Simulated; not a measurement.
# Ta2Sb3: a trial structure relaxed, part 3 of 3

Where does Ta2Sb3 go from the start given, Mg3P2 type (Pn-3m, No. 224)?

DFT PBE, scalar-relativistic, plane waves, PAW. The steps go on from the part before.

### Step 4. The relaxation (candidate A)

File input.yaml:

```yaml
crystal:
  lattice:
    - [6.601274423, 0.0, 0.0]
    - [0.0, 6.601274423, 0.0]
    - [0.0, 0.0, 6.601274423]
  atoms:
    - { symbol: Ta, position: [0.25, 0.25, 0.25] }
    - { symbol: Ta, position: [0.25, 0.75, 0.75] }
    - { symbol: Ta, position: [0.75, 0.75, 0.25] }
    - { symbol: Ta, position: [0.75, 0.25, 0.75] }
    - { symbol: Sb, position: [0.0, 0.5, 0.5] }
    - { symbol: Sb, position: [0.0, 0.5, 0.0] }
    - { symbol: Sb, position: [0.5, 0.0, 0.5] }
    - { symbol: Sb, position: [0.0, 0.0, 0.5] }
    - { symbol: Sb, position: [0.5, 0.0, 0.0] }
    - { symbol: Sb, position: [0.5, 0.5, 0.0] }
basis:
  ecutwfc: 420
kpoints:
  mp_grid: { grid: [6, 6, 6] }
hamiltonian:
  xc: pbe
scf:
  occupations: { method: gaussian, width: 0.1 }
output:
  forces: true
  stress: true
  eigenvalues: true
relax:
  adjacent_minimum: "off"
  f_tol: 0.01
  max_steps: 80
  cell: { stress_tol: 0.05 }
```

The run is started by

```sh
> dft run input.yaml --threads 1 --pin off --max-ram 2560MiB --backend cpu --events-out ev --progress --plain --runs-dir out
```

Log:

```text
Warning: RAYON_NUM_THREADS=1 ignored (pool sized by the plan → 1); use --threads N
Engine: dft, aarch64-unknown-linux-gnu
Pseudopotentials: kind: paw
Pseudopotential: Ta, paw, valence charge 13, recommended cutoff 420 eV (normal), Ta.paw
Pseudopotential: Sb, paw, valence charge 15, recommended cutoff 420 eV (normal), Sb.paw
Functional definition: PBE
  parameter kappa = 0.804
  parameter beta = 0.06672455060314922
  exchange = pbe_x(kappa = kappa, mu = beta*pi^2/3)
  correlation = pbe_c(beta = beta)
Crystal: 10 atoms, lattice volume = 287.663 Å³
Basis set: ecut = 420 eV, 5575 PW (Γ), exchange–correlation on 90×90×90 points (8 copies of the dense FFT grid, shifted against one another)
Bands: 86, of which v1, the nominal top of the filled ones, is band 71 counted from 1 (70 counted from 0)
Symmetry: 48 space group operations
Space group: Pn-3m (ITA 224), of the structure as read, at distance tolerance 6.6e-5 Å
k-points: 20 of 216
Non-local potential: Ta, projectors of the file, l = 0: 3, l = 1: 2, l = 2: 2, l = 3: 1
Non-local potential: Sb, projectors of the file, l = 0: 2, l = 1: 2, l = 2: 2, l = 3: 2
PAW form: soft (Blöchl's): semilocal exchange-correlation on the pseudo side does not see the compensation charge
PAW one-centre angular grid: Ta, 590 points (default); XC on 64 Gauss nodes
PAW one-centre angular grid: Sb, 590 points (default); XC on 64 Gauss nodes
Initial density: superposition of atomic densities (neutral atoms: chi_scale 0, normalization atom), corrected by the library's trained network
Initial wavefunctions: pseudopotential atomic-orbital guess
Functional: x = pbe(κ = 0.804, μ = 0.2195149727645171), c = pbe(β = 0.06672455060314922)
SCF iter   1: F=—  HF=-78627.678663 eV  |F-HF|=—  |Δ(HF+E_count)|=         —  Δρ=6.99e-3  dr2=1.24e-1  ethr=1.77e-3  ⟨swp⟩=6.7  Hψ=7308  notcnv=0
preconditioner: auto → LDOS  [metal: Δε(μ)=0.010 eV  Ē_g=5.541 eV  σ=0.100 eV  W_gap=0.05  n_scr=80 (ndim 8)  ℏωp=15.5 eV  f_vac=0.041  D(μ)=15.23/eV (n_scr^D=146)  β→1.0]
SCF iter   2: F=—  HF=-78627.672629 eV  |F-HF|=—  |Δ(HF+E_count)|=   6.03e-3  Δρ=2.81e-3  dr2=2.00e-2  ethr=8.74e-5  ⟨swp⟩=2.0  Hψ=2568  notcnv=0  defer=57
SCF iter   3: F=—  HF=-78627.669109 eV  |F-HF|=—  |Δ(HF+E_count)|=   3.52e-3  Δρ=6.22e-4  dr2=1.03e-3  ethr=1.41e-5  ⟨swp⟩=2.0  Hψ=3081  notcnv=0  defer=57
SCF iter   4: F=—  HF=-78627.669252 eV  |F-HF|=—  |Δ(HF+E_count)|=   1.43e-4  Δρ=1.25e-4  dr2=6.53e-5  ethr=7.24e-7  ⟨swp⟩=2.0  Hψ=2089  notcnv=0  defer=57
SCF iter   5: F=—  HF=-78627.669185 eV  |F-HF|=—  |Δ(HF+E_count)|=   6.70e-5  Δρ=2.48e-5  dr2=1.79e-6  ethr=4.60e-8  ⟨swp⟩=2.0  Hψ=2095  notcnv=0  defer=57
SCF iter   6: F=—  HF=-78627.669186 eV  |F-HF|=—  |Δ(HF+E_count)|=   5.15e-7  Δρ=6.74e-6  dr2=1.33e-7  ethr=1.26e-9  ⟨swp⟩=2.2  Hψ=2773  notcnv=0  defer=57
SCF iter   7: F=-78627.669186 eV  HF=-78627.669186 eV  |F-HF|=1.28e-8  |Δ(HF+E_count)|=   4.75e-8  Δρ=2.13e-6  dr2=2.12e-8  ethr=7.04e-11  ⟨swp⟩=10.4  Hψ=6427  notcnv=0
SCF 1 converged in 7 iterations: F = -78627.669186 eV  dr2 = 2.12e-8
relax step   1: F+E_penalty+E_count = -78627.66918574 eV  Δ(F+E_penalty+E_count) = +0.000e0 eV  max|allowed force component| = 3.412e-18 eV/Å  Δτ_max = 0.0000 Å  P = +0.114 GPa  Ω = 287.663 Å³  (7 SCF iters, dr2 threshold 1.00e-7 eV, accepted)
Crystal: 10 atoms, lattice volume = 288.786 Å³
Initial density: handed on by an earlier stage of this run
Initial wavefunctions: those handed on with the density
iter 1 solved again at ethr=5.04e-7 eV; its pass at ethr=3.10e-3 eV (dr2=7.15e-4 eV) is discarded
SCF iter   1: F=—  HF=-78627.668953 eV  |F-HF|=—  |Δ(HF+E_count)|=         —  Δρ=3.59e-4  dr2=8.66e-4  ethr=5.04e-7  ⟨swp⟩=2.0  Hψ=7448  notcnv=0
preconditioner: auto → LDOS  [metal: Δε(μ)=0.025 eV  Ē_g=5.538 eV  σ=0.100 eV  W_gap=0.14  n_scr=80 (ndim 8)  ℏωp=15.5 eV  f_vac=0.036  D(μ)=14.95/eV (n_scr^D=146)  β→1.0]
SCF iter   2: F=—  HF=-78627.668787 eV  |F-HF|=—  |Δ(HF+E_count)|=   1.66e-4  Δρ=1.15e-4  dr2=3.24e-5  ethr=5.04e-7  ⟨swp⟩=2.0  Hψ=2229  notcnv=0
SCF iter   3: F=—  HF=-78627.668783 eV  |F-HF|=—  |Δ(HF+E_count)|=   3.73e-6  Δρ=5.72e-5  dr2=1.54e-5  ethr=2.28e-8  ⟨swp⟩=2.0  Hψ=3161  notcnv=0
SCF iter   4: F=—  HF=-78627.668694 eV  |F-HF|=—  |Δ(HF+E_count)|=   8.95e-5  Δρ=1.93e-5  dr2=2.32e-6  ethr=1.09e-8  ⟨swp⟩=3.0  Hψ=3053  notcnv=0
SCF iter   5: F=—  HF=-78627.668693 eV  |F-HF|=—  |Δ(HF+E_count)|=   4.47e-7  Δρ=3.32e-6  dr2=6.16e-8  ethr=1.63e-9  ⟨swp⟩=2.0  Hψ=2110  notcnv=0
SCF iter   6: F=-78627.668693 eV  HF=-78627.668693 eV  |F-HF|=1.37e-9  |Δ(HF+E_count)|=   2.56e-9  Δρ=8.32e-7  dr2=2.33e-9  ethr=2.27e-11  ⟨swp⟩=5.2  Hψ=5548  notcnv=0
SCF 2 converged in 6 iterations: F = -78627.668693 eV  dr2 = 2.33e-9
relax step   2: F+E_penalty+E_count = -78627.66869330 eV  Δ(F+E_penalty+E_count) = +4.924e-4 eV  max|allowed force component| = 2.777e-17 eV/Å  Δτ_max = 0.0000 Å  P = -0.182 GPa  Ω = 288.786 Å³  energy of the carried Pulay correction = -2.492e-4 eV  (6 SCF iters, dr2 threshold 3.22e-8 eV, rejected (line search))
Crystal: 10 atoms, lattice volume = 288.093 Å³
iter 1 solved again at ethr=1.92e-7 eV; its pass at ethr=3.10e-3 eV (dr2=2.73e-4 eV) is discarded
SCF iter   1: F=—  HF=-78627.669390 eV  |F-HF|=—  |Δ(HF+E_count)|=         —  Δρ=2.21e-4  dr2=3.28e-4  ethr=1.92e-7  ⟨swp⟩=2.0  Hψ=7432  notcnv=0
preconditioner: auto → LDOS  [metal: Δε(μ)=0.023 eV  Ē_g=5.543 eV  σ=0.100 eV  W_gap=0.13  n_scr=80 (ndim 8)  ℏωp=15.5 eV  f_vac=0.035  D(μ)=14.97/eV (n_scr^D=146)  β→1.0]
SCF iter   2: F=—  HF=-78627.669350 eV  |F-HF|=—  |Δ(HF+E_count)|=   4.00e-5  Δρ=7.06e-5  dr2=1.22e-5  ethr=1.92e-7  ⟨swp⟩=2.0  Hψ=2229  notcnv=0
SCF iter   3: F=—  HF=-78627.669243 eV  |F-HF|=—  |Δ(HF+E_count)|=   1.06e-4  Δρ=3.53e-5  dr2=5.89e-6  ethr=8.62e-9  ⟨swp⟩=2.0  Hψ=3161  notcnv=0
SCF iter   4: F=—  HF=-78627.669242 eV  |F-HF|=—  |Δ(HF+E_count)|=   1.12e-6  Δρ=1.17e-5  dr2=8.38e-7  ethr=4.14e-9  ⟨swp⟩=3.0  Hψ=3056  notcnv=0
SCF iter   5: F=—  HF=-78627.669242 eV  |F-HF|=—  |Δ(HF+E_count)|=   1.63e-7  Δρ=1.99e-6  dr2=2.15e-8  ethr=5.90e-10  ⟨swp⟩=2.0  Hψ=2110  notcnv=0
SCF iter   6: F=—  HF=-78627.669242 eV  |F-HF|=—  |Δ(HF+E_count)|=  6.55e-10  Δρ=5.26e-7  dr2=9.01e-10  ethr=1.51e-11  ⟨swp⟩=2.0  Hψ=2254  notcnv=0
SCF iter   7: F=-78627.669242 eV  HF=-78627.669242 eV  |F-HF|=4.37e-11  |Δ(HF+E_count)|=  1.46e-10  Δρ=8.71e-8  dr2=2.35e-11  ethr=1.00e-12  ⟨swp⟩=5.1  Hψ=6529  notcnv=0
SCF 3 converged in 7 iterations: F = -78627.669242 eV  dr2 = 2.35e-11
relax step   3: F+E_penalty+E_count = -78627.66924215 eV  Δ(F+E_penalty+E_count) = -5.641e-5 eV  max|allowed force component| = 7.980e-18 eV/Å  Δτ_max = 0.0000 Å  P = -0.000 GPa  Ω = 288.093 Å³  energy of the carried Pulay correction = -9.565e-5 eV  (7 SCF iters, accepted)
Initial wavefunctions: pseudopotential atomic-orbital guess (no wavefunctions were taken with the density)
iter 1 solved again at ethr=1.23e-7 eV; its pass at ethr=3.10e-3 eV (dr2=1.75e-4 eV) is discarded
SCF iter   1: F=—  HF=-78627.669397 eV  |F-HF|=—  |Δ(HF+E_count)|=         —  Δρ=1.24e-6  dr2=7.03e-10  ethr=1.23e-7  ⟨swp⟩=3.3  Hψ=11444  notcnv=0
eigensolver tolerance schedule: the retry pair's looser diagonalisation over-reported the residual by 249112.60 of it (diagonalisation noise at an unbounded share of the residual, at the tolerance the schedule requests for it); recorded, not acted on — ethr = c·dr2/N_el stays at c = 1.0e-1
preconditioner: auto → LDOS  [metal: Δε(μ)=0.023 eV  Ē_g=5.545 eV  σ=0.100 eV  W_gap=0.13  n_scr=80 (ndim 8)  ℏωp=15.5 eV  f_vac=0.035  D(μ)=14.95/eV (n_scr^D=146)  β→1.0]
SCF iter   2: F=—  HF=-78627.669314 eV  |F-HF|=—  |Δ(HF+E_count)|=   8.28e-5  Δρ=4.29e-7  dr2=3.38e-10  ethr=1.00e-12  ⟨swp⟩=4.2  Hψ=5185  notcnv=0
SCF iter   3: F=-78627.669314 eV  HF=-78627.669314 eV  |F-HF|=0.00e0  |Δ(HF+E_count)|=  4.37e-11  Δρ=1.74e-7  dr2=4.79e-11  ethr=1.00e-12  ⟨swp⟩=5.7  Hψ=6208  notcnv=0
SCF 4 converged in 3 iterations: F = -78627.669314 eV  dr2 = 4.79e-11
relax step   4: F+E_penalty+E_count = -78627.66931418 eV  Δ(F+E_penalty+E_count) = -7.202e-5 eV  max|allowed force component| = 1.133e-17 eV/Å  Δτ_max = 0.0000 Å  P = -0.000 GPa  Ω = 288.093 Å³  stress off target by 3.40e-4 GPa  SCF on the basis re-selected at this cell (its energy is not comparable with the rows above)  (3 SCF iters)
basis re-selected at this cell: Δ(F+E_penalty+E_count) = -7.202e-5 eV, ΔP = +0.000 GPa vs the last step (what re-selecting the basis moved, of the pressure what is left beyond the Pulay correction that the steps carried, after the strain that the cell walked since its last selection, with what the two solves' SCF thresholds leave and, on support functions, any second-order correction that the steps lacked; it is no measure of the basis error at this ecutwfc). This SCF's stress stands 3.40e-4 GPa from its target on what of the cell is left free (relax.cell.stress_tol is 5.00e-2 GPa) and its largest allowed force component is 1.13e-17 eV/Å (relax.f_tol is 1.00e-2 eV/Å): within both
SCF converged after 3 iterations
Free energy (F): -78627.669314 eV
Harris-Foulkes:  -78627.669314 eV  (|F-HF|=0.00e0)
Internal energy: -78627.594580 eV  (E = F + TS)
E sigma→0 (E₀):  -78627.631947 eV
Entropy (-TS):   -0.074734 eV (-7.473 meV/atom)
Fermi energy:    10.618696 eV
--- Per-component energies (eV) ---
  E_band       = -1818.262157
  E_kinetic    = 2702.915620
  E_local      = -14154.665417  (includes V_loc(G=0)·N_el)
  E_nonlocal   = 2239.801212
  E_hartree    = 6106.437397
  E_xc         = -1697.203222
  E_vxc        = -1384.565186  (∫ρ·V_xc dr)
  E_paw        = -61047.832970  (= ΣΔE_a)
  E_vpaw       = -3434.623520  (= ΣTr[D̂ρ^β])
  E_aug_tail   = 0.000620  (compensation charges beyond the density's cutoff)
  E_ewald      = -12777.047821
  E_smearing   = -0.074734  (= −TS)
  E_closure    = 0.000000  (closes the sum)
  Σ components = -78627.669314   (vs F -78627.669314, Δ=0.00e0)
--- Forces (eV/Å), atoms counted from 1 ---
  atom   1  Ta    -0.00000000     0.00000000    -0.00000000
  atom   2  Ta    -0.00000000     0.00000000    -0.00000000
  atom   3  Ta    -0.00000000     0.00000000     0.00000000
  atom   4  Ta    -0.00000000    -0.00000000    -0.00000000
  atom   5  Sb    -0.00000000     0.00000000    -0.00000000
  atom   6  Sb     0.00000000     0.00000000     0.00000000
  atom   7  Sb    -0.00000000     0.00000000    -0.00000000
  atom   8  Sb    -0.00000000     0.00000000     0.00000000
  atom   9  Sb     0.00000000    -0.00000000     0.00000000
  atom  10  Sb     0.00000000     0.00000000     0.00000000
  max |Σ_I F_I| component: 1.39e-17 eV/Å
--- Stress (GPa, compression-positive) ---
       -0.000340       0.000000       0.000000
        0.000000      -0.000340       0.000000
        0.000000       0.000000      -0.000340
  P = ⅓ Tr σ = -0.0003 GPa (-0.003 kbar)
--- Band table (eV; the first three rows and the last of 20) ---
  k-point 0: bands = ["-57.9619", "-57.9617", "-57.9617", "-57.9617", "-24.6410", "-24.6374", "-24.6374", "-24.6374", "-24.3868", "-24.3868", "-24.3836", "-24.3836", "-24.3836", "-24.3833", "-24.3833", "-24.3833", "-18.2500", "-18.2284", "-18.2284", "-18.2070", "-18.2070", "-18.2070", "-18.1914", "-18.1914", "-18.1914", "-18.1718", "-18.1718", "-18.1457", "-18.1457", "-18.1457", "-18.1423", "-18.1423", "-18.1423", "-18.1356", "-18.1356", "-18.1356", "-18.1330", "-18.1330", "-18.1330", "-18.1301", "-18.1139", "-18.0944", "-18.0944", "-18.0870", "-18.0870", "-18.0852", "-1.0621", "0.7468", "0.7468", "1.9217", "1.9217", "3.2489", "4.7490", "4.7490", "4.7490", "6.8486", "6.8486", "6.8486", "7.4254", "7.4254", "7.4254", "9.0050", "9.0050", "9.0050", "9.2323", "9.6189", "9.6189", "9.6189", "9.9083", "9.9083", "9.9083", "10.5060", "10.5060", "11.0467", "11.0467", "11.0467", "11.2537", "11.2537", "11.2537", "12.4217", "13.5194", "13.5194", "13.5194", "13.5254", "13.5254", "15.0083"]
  k-point 1: bands = ["-57.9619", "-57.9618", "-57.9618", "-57.9618", "-24.6408", "-24.6377", "-24.6374", "-24.6374", "-24.3865", "-24.3865", "-24.3838", "-24.3836", "-24.3836", "-24.3835", "-24.3833", "-24.3833", "-18.2473", "-18.2289", "-18.2233", "-18.2060", "-18.2056", "-18.2056", "-18.1923", "-18.1920", "-18.1920", "-18.1739", "-18.1688", "-18.1454", "-18.1454", "-18.1450", "-18.1424", "-18.1424", "-18.1417", "-18.1363", "-18.1361", "-18.1361", "-18.1337", "-18.1336", "-18.1336", "-18.1290", "-18.1172", "-18.0979", "-18.0944", "-18.0890", "-18.0870", "-18.0860", "-0.9742", "0.5740", "0.8030", "1.8059", "1.9662", "2.9742", "4.8321", "4.8321", "5.2980", "6.6484", "6.6484", "7.0883", "7.4750", "7.4750", "7.5159", "8.5679", "8.6556", "8.6556", "9.4956", "9.5812", "9.8094", "9.8094", "10.0057", "10.2552", "10.2552", "10.3454", "10.5382", "11.0057", "11.0804", "11.1090", "11.1090", "11.3338", "11.3338", "12.5871", "12.7285", "13.3360", "13.3360", "13.5404", "13.8188", "14.5985"]
  k-point 2: bands = ["-57.9618", "-57.9618", "-57.9618", "-57.9618", "-24.6401", "-24.6383", "-24.6374", "-24.6374", "-24.3860", "-24.3859", "-24.3844", "-24.3842", "-24.3835", "-24.3835", "-24.3834", "-24.3834", "-18.2410", "-18.2309", "-18.2102", "-18.2032", "-18.2018", "-18.2018", "-18.1949", "-18.1940", "-18.1940", "-18.1808", "-18.1594", "-18.1446", "-18.1446", "-18.1431", "-18.1426", "-18.1426", "-18.1401", "-18.1382", "-18.1379", "-18.1379", "-18.1355", "-18.1341", "-18.1341", "-18.1280", "-18.1252", "-18.1074", "-18.0943", "-18.0921", "-18.0870", "-18.0866", "-0.7178", "0.1553", "0.9673", "1.5311", "2.0966", "2.5971", "5.0549", "5.0549", "6.2353", "6.2353", "6.3609", "7.5666", "7.5666", "7.7009", "7.8143", "8.0187", "8.2404", "8.2404", "9.1036", "9.3857", "10.1485", "10.1485", "10.2508", "10.2857", "10.6286", "10.6317", "10.6317", "10.8138", "10.8978", "11.2431", "11.2431", "11.5564", "11.6259", "11.6259", "12.7566", "12.7566", "13.2900", "13.6319", "13.7845", "14.4970"]
  k-point 19: bands = ["-57.9618", "-57.9618", "-57.9618", "-57.9618", "-24.6401", "-24.6378", "-24.6378", "-24.6378", "-24.3856", "-24.3856", "-24.3856", "-24.3836", "-24.3836", "-24.3836", "-24.3832", "-24.3832", "-18.2021", "-18.1992", "-18.1992", "-18.1956", "-18.1848", "-18.1848", "-18.1839", "-18.1839", "-18.1839", "-18.1827", "-18.1827", "-18.1827", "-18.1484", "-18.1484", "-18.1484", "-18.1465", "-18.1465", "-18.1465", "-18.1395", "-18.1395", "-18.1395", "-18.1322", "-18.1322", "-18.1322", "-18.1080", "-18.1080", "-18.1080", "-18.1068", "-18.1068", "-18.1068", "0.4424", "0.4424", "0.4424", "1.1400", "1.1400", "1.1400", "5.7139", "7.0874", "7.1373", "7.1373", "7.1373", "7.5694", "7.5694", "7.7563", "7.7563", "7.7563", "9.2179", "9.2179", "9.2179", "9.7993", "9.7993", "9.7993", "9.8060", "9.8060", "10.2512", "10.2690", "10.2690", "10.2690", "10.6473", "10.6473", "10.7877", "10.7877", "10.7877", "11.2615", "11.2615", "11.2615", "13.7735", "13.7735", "13.7735", "14.3042"]
--- Relaxed structure (3 steps of the walk, 2 accepted, 1 SCFs on fresh bases) ---
  F+E_penalty+E_count = -78627.66931418 eV   max|allowed force component| = 1.133e-17 eV/Å   (the final SCF, on the basis selected at the relaxed cell)
  cell:  # Å, volume = 288.0933 Å³
    - [6.604567282361506, -1.6049416203226965e-35, 0.0]
    - [-1.504632769052528e-35, 6.604567282361506, 0.0]
    - [0.0, 0.0, 6.604567282361506]
  atoms:
    - { symbol: Ta, position: [0.24999999999999997, 0.24999999999999997, 0.24999999999999997] }
    - { symbol: Ta, position: [0.24999999999999997, 0.75, 0.75] }
    - { symbol: Ta, position: [0.75, 0.75, 0.24999999999999997] }
    - { symbol: Ta, position: [0.75, 0.24999999999999997, 0.75] }
    - { symbol: Sb, position: [-2.2793064984696338e-36, 0.49999999999999994, 0.49999999999999994] }
    - { symbol: Sb, position: [2.583214031598918e-36, 0.49999999999999994, -8.528405148440545e-37] }
    - { symbol: Sb, position: [0.49999999999999994, -8.177012063259807e-37, 0.49999999999999994] }
    - { symbol: Sb, position: [5.014474296633193e-36, 4.0448193237425706e-36, 0.49999999999999994] }
    - { symbol: Sb, position: [0.49999999999999994, -8.177012063259807e-37, 2.0152868290635677e-36] }
    - { symbol: Sb, position: [0.49999999999999994, 0.49999999999999994, -2.4502544858548562e-37] }
```

Run time: 2 min. Hardware: 1 thread of Arm Neoverse V2, shared host; peak memory 0.7 GiB.

The steps of the relaxation:

| step | E - E(step 1) (eV/cell) | largest force component (eV/Å) | pressure (GPa) | volume (Å³) |
| --- | --- | --- | --- | --- |
| 1 | 0.0000 | 0.0000 | 0.11 | 287.66 |
| 2 | 0.0005 | 0.0000 | -0.18 | 288.79 |
| 3 | -0.0001 | 0.0000 | 0.00 | 288.09 |
| 4 | -0.0001 | 0.0000 | 0.00 | 288.09 |

Step 1 is the start. Step 4 repeats the geometry before it on a plane-wave basis chosen anew for that cell, so its energy need not be comparable with the rows above. Step 2 was tried and not accepted.

|  | before | after | change |
| --- | --- | --- | --- |
| a (Å) | 6.601 | 6.605 | 0.0 % |
| b (Å) | 6.601 | 6.605 | 0.0 % |
| c (Å) | 6.601 | 6.605 | 0.0 % |
| volume (Å³/atom) | 28.77 | 28.81 | +0.1 % |
| shortest distance (Å) | 2.858 | 2.860 | 0.0 % |
| space group (0.01 Å) | Pn-3m | Pn-3m | same |

Forces and stress were held to the start's 48 operations: a distortion of lower symmetry was not tested.

### Step 5. Ranking

The summary covers parts 1 to 3.

Formation energies count from the elements, computed with the same settings in runs not shown here.

Rows marked E are candidates relaxed earlier by the same steps.

```
candidate                                     start  space group at the end  atoms  volume (Å³/atom)  energy above the lowest (meV/atom)  gap on the mesh (eV)  formation energy (eV/atom)
       E1  A-type sesquioxide type (P-3m1, No. 164)                   P-3m1      5             23.64                                 0.0                  0.00                      +0.206
        A               Mg3P2 type (Pn-3m, No. 224)                   Pn-3m     10             28.81                               623.1                  0.00                      +0.830
```

The lowest is E1, in P-3m1; A follows 623 meV/atom higher. The ranking holds among these candidates alone. The lowest formation energy here, +0.21 eV/atom, is positive, so the elements lie lower than the structures tried; another structure of the compound can lie lower. The runs treat Sb, Ta without spin-orbit coupling.
